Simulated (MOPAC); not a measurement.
**CH5ClOSSn (SMILES C[O][SnH]([SH])[Cl]): MNDO**

Aim: the vertical ionisation energy of CH5ClOSSn at MNDO, from 2 runs. 

The calculation is run with MOPAC 23.2.5.

5 further runs of the same task are left out: 1 that didn't finish, 4 set aside as unsound or not needed.

## 1. The molecule

The species is CH5ClOSSn (10 atoms), meant as a singlet with charge 0. SMILES: `C[O][SnH]([SH])[Cl]`. The shape was relaxed beforehand at MNDO. This is one conformer, not always the lowest.

Bond lengths: C1–O2 1.373 Å, O2–Sn3 1.979 Å, Sn3–S4 2.279 Å, Sn3–Cl5 2.306 Å, C1–H6 1.119 Å, C1–H7 1.121 Å, C1–H8 1.120 Å, Sn3–H9 1.596 Å, S4–H10 1.299 Å. Some angles: C1–O2–Sn3 126.4°, O2–Sn3–S4 111.5°, O2–Sn3–Cl5 105.4°, S4–Sn3–Cl5 108.9°, O2–C1–H6 113.0°, O2–C1–H7 112.9°, O2–C1–H8 108.0°, O2–Sn3–H9 105.9°, S4–Sn3–H9 115.2°, Cl5–Sn3–H9 109.4°.

## 2. Vibrational wavenumbers at MNDO

The input, job.mop:

```
force thermo(200,600,200) singlet mndo aux(precision=6) threads=1
frequencies of CH5ClOSSn
C[O][SnH]([SH])[Cl]
C     -1.360262 +1     0.419040 +1     0.984601 +1
O     -0.112229 +1     0.944147 +1     0.754084 +1
Sn     1.183377 +1     0.338520 +1    -0.613396 +1
S      1.892242 +1    -1.788756 +1    -0.206902 +1
Cl     0.028777 +1     0.374338 +1    -2.609077 +1
H     -2.056231 +1     0.547096 +1     0.117244 +1
H     -1.334492 +1    -0.673244 +1     1.235946 +1
H     -1.805473 +1     0.956137 +1     1.860905 +1
H      2.333566 +1     1.445095 +1    -0.645166 +1
H      0.822668 +1    -2.495847 +1    -0.417643 +1
```

Started as:

```sh
$ mopac job.mop
```

job.out:

```text
MOPAC v23.2.5
MNDO CALCULATION RESULTS
[...]
           Empirical Formula: C H5 O Sn S Cl  =    10 atoms
      MOLECULAR POINT GROUP   :   C1
[...]
 DIPOLE           X         Y         Z       TOTAL
 POINT-CHG.     1.790     0.090    -2.951     3.453
 HYBRID        -1.914    -0.197     1.402     2.380
 SUM           -0.123    -0.106    -1.549     1.558
          GRADIENT NORM =   0.03045
[...]
          ZERO POINT ENERGY      39.190 KCAL/MOL
[...]
 FREQUENCY            39.21         C  1 -- O  2         +23.0% (999.0%)      0.0%
[...]
 FREQUENCY           104.31         C  1 -- Sn 3         +20.5% (180.7%)     14.9%
[...]
 FREQUENCY          3005.92         S  4 -- H 10         +99.9% (100.0%)    100.0%
[...]
 FREQUENCY          3185.52         C  1 -- H  7         +71.6% ( 87.3%)     99.5%
[...]
 FREQUENCY          3199.18         C  1 -- H  8         +50.6% ( 73.5%)     98.1%
[...]
 FREQUENCY          3274.84         C  1 -- H  8         +39.9% ( 61.2%)     97.1%
[...]
   TEMP. (K)   PARTITION FUNCTION   H.O.F.    ENTHALPY  HEAT CAPACITY ENTROPY
                                   KCAL/MOL   CAL/MOLE    CAL/K/MOL  CAL/K/MOL
 298.00  VIB.     0.7435D+03                  3751.4625    20.7257    25.7268
         ROT.     0.4924D+06                   888.2803     2.9808    29.0273
         INT.     0.3661D+09                  4639.7428    23.7065    54.7541
         TRA.     0.3139D+28                  1480.4672     4.9680    42.0559
         TOT.                      -47.758    6120.2100    28.6745    96.8100
 200.00  VIB.     0.8103D+02                  1915.6572    16.5642    18.3117
         ROT.     0.2707D+06                   596.1613     2.9808    27.8386
[...]
           FORCE CONSTANT IN CARTESIAN COORDINATES (Millidynes/A)
    ATOM   CHEMICAL       X               Y               Z
   NUMBER   SYMBOL  FORCE CONSTANT  FORCE CONSTANT  FORCE CONSTANT
      1       C       11.295794        8.851181        8.569860
      2       O       11.160411        3.154754        0.868230
      3      Sn        4.753856        4.599478        3.903569
      4       S        4.733549        1.459159        2.024787
      5      Cl        0.364185        0.957297        1.733120
      6       H        1.760037        1.527994        4.162826
      7       H        1.749662        1.870146        3.778097
      8       H        1.482050        5.268644        0.678913
      9       H        2.200606        0.504173        0.289199
     10       H        4.486204        0.768879        0.272047
[...]
 * JOB ENDED NORMALLY *
[...]
```

Run time: 0.16 s. Hardware: 1 thread of Arm Neoverse V2, shared host.

## 3. The doublet cation: a single-point energy at MNDO

The input, run.mop:

```
MNDO DOUBLET CHARGE=1 DISP 1SCF AUX(PRECISION=9) THREADS=1


C     -1.360262 +1     0.419040 +1     0.984601 +1
O     -0.112229 +1     0.944147 +1     0.754084 +1
Sn     1.183377 +1     0.338520 +1    -0.613396 +1
S      1.892242 +1    -1.788756 +1    -0.206902 +1
Cl     0.028777 +1     0.374338 +1    -2.609077 +1
H     -2.056231 +1     0.547096 +1     0.117244 +1
H     -1.334492 +1    -0.673244 +1     1.235946 +1
H     -1.805473 +1     0.956137 +1     1.860905 +1
H      2.333566 +1     1.445095 +1    -0.645166 +1
H      0.822668 +1    -2.495847 +1    -0.417643 +1
```

Started as:

```sh
$ mopac run.mop
```

run.out:

```text
MOPAC v23.2.5
MNDO CALCULATION RESULTS
[...]
           Empirical Formula: C H5 O Sn S Cl  =    10 atoms
      MOLECULAR POINT GROUP   :   C1
[...]
     SCF FIELD WAS ACHIEVED
[...]
                              SUM =        182.05905 KCAL/MOL = FINAL HEAT OF FORMATION
          TOTAL ENERGY            =      -1190.01721 EV
          ELECTRONIC ENERGY       =      -3278.77692 EV
          CORE-CORE REPULSION     =       2088.75971 EV
          COSMO AREA              =        153.46 SQUARE ANGSTROMS
          COSMO VOLUME            =        152.50 CUBIC ANGSTROMS
          IONIZATION POTENTIAL    =         15.736028 EV
          ALPHA SOMO LUMO (EV)    =        -15.736 -8.560
          BETA  SOMO LUMO (EV)    =        -15.907 -9.093
          NO. OF ALPHA ELECTRONS  =         16
          NO. OF BETA  ELECTRONS  =         15
          MOLECULAR WEIGHT        =        219.2529         POINT GROUP:  C1
[...]
                             CARTESIAN COORDINATES
   1    C       -1.360262000     0.419040000     0.984601000
   2    O       -0.112229000     0.944147000     0.754084000
   3   Sn        1.183377000     0.338520000    -0.613396000
   4    S        1.892242000    -1.788756000    -0.206902000
   5   Cl        0.028777000     0.374338000    -2.609077000
   6    H       -2.056231000     0.547096000     0.117244000
   7    H       -1.334492000    -0.673244000     1.235946000
   8    H       -1.805473000     0.956137000     1.860905000
   9    H        2.333566000     1.445095000    -0.645166000
  10    H        0.822668000    -2.495847000    -0.417643000
           Empirical Formula: C H5 O Sn S Cl  =    10 atoms
[...]
              NET ATOMIC CHARGES AND DIPOLE CONTRIBUTIONS
  ATOM NO.   TYPE          CHARGE      No. of ELECS.   s-Pop       p-Pop
    1          C           0.176490        3.8235     1.22517     2.59834
    2          O          -0.335787        6.3358     1.82805     4.50774
    3         Sn           0.500833        3.4992     1.49554     2.00363
    4          S           0.584442        5.4156     1.87104     3.54452
    5         Cl          -0.174963        7.1750     1.98710     5.18786
    6          H           0.013417        0.9866     0.98658
    7          H          -0.020569        1.0206     1.02057
    8          H           0.077016        0.9230     0.92298
    9          H           0.133585        0.8664     0.86642
   10          H           0.045536        0.9545     0.95446
 DIPOLE           X         Y         Z       TOTAL
 POINT-CHG.     4.185    -5.203     3.019     7.328
 HYBRID        -1.953    -0.261    -0.418     2.014
 SUM            2.232    -5.464     2.601     6.450
[...]
                    (S**2)  =    0.781760
[...]
 * JOB ENDED NORMALLY *
[...]
```

Run time: 0.04 s. Hardware: 1 thread of Arm Neoverse V2, shared host.

## 4. Summary of results

Level: MNDO.

```
                                          quantity           value
                    run 2, MNDO: heat of formation  -47.8 kcal/mol
           run 2, MNDO: lowest harmonic wavenumber         39 cm⁻¹
          run 2, MNDO: highest harmonic wavenumber       3275 cm⁻¹
                    run 2, MNDO: zero-point energy    164.0 kJ/mol
                      doublet cation: total energy    -43.73233 Eh
        doublet cation: HOMO energy (over α and β)       -15.74 eV
        doublet cation: LUMO energy (over α and β)        -9.09 eV
                 doublet cation: heat of formation  182.1 kcal/mol
                              doublet cation: ⟨S²⟩           0.782
vertical ionisation energy (to the doublet cation)        9.966 eV
```

In words: Removing an electron at fixed nuclei costs 9.97 eV (962 kJ/mol). All 24 modes (run 2, MNDO) are real, so the shape is a minimum at this level.
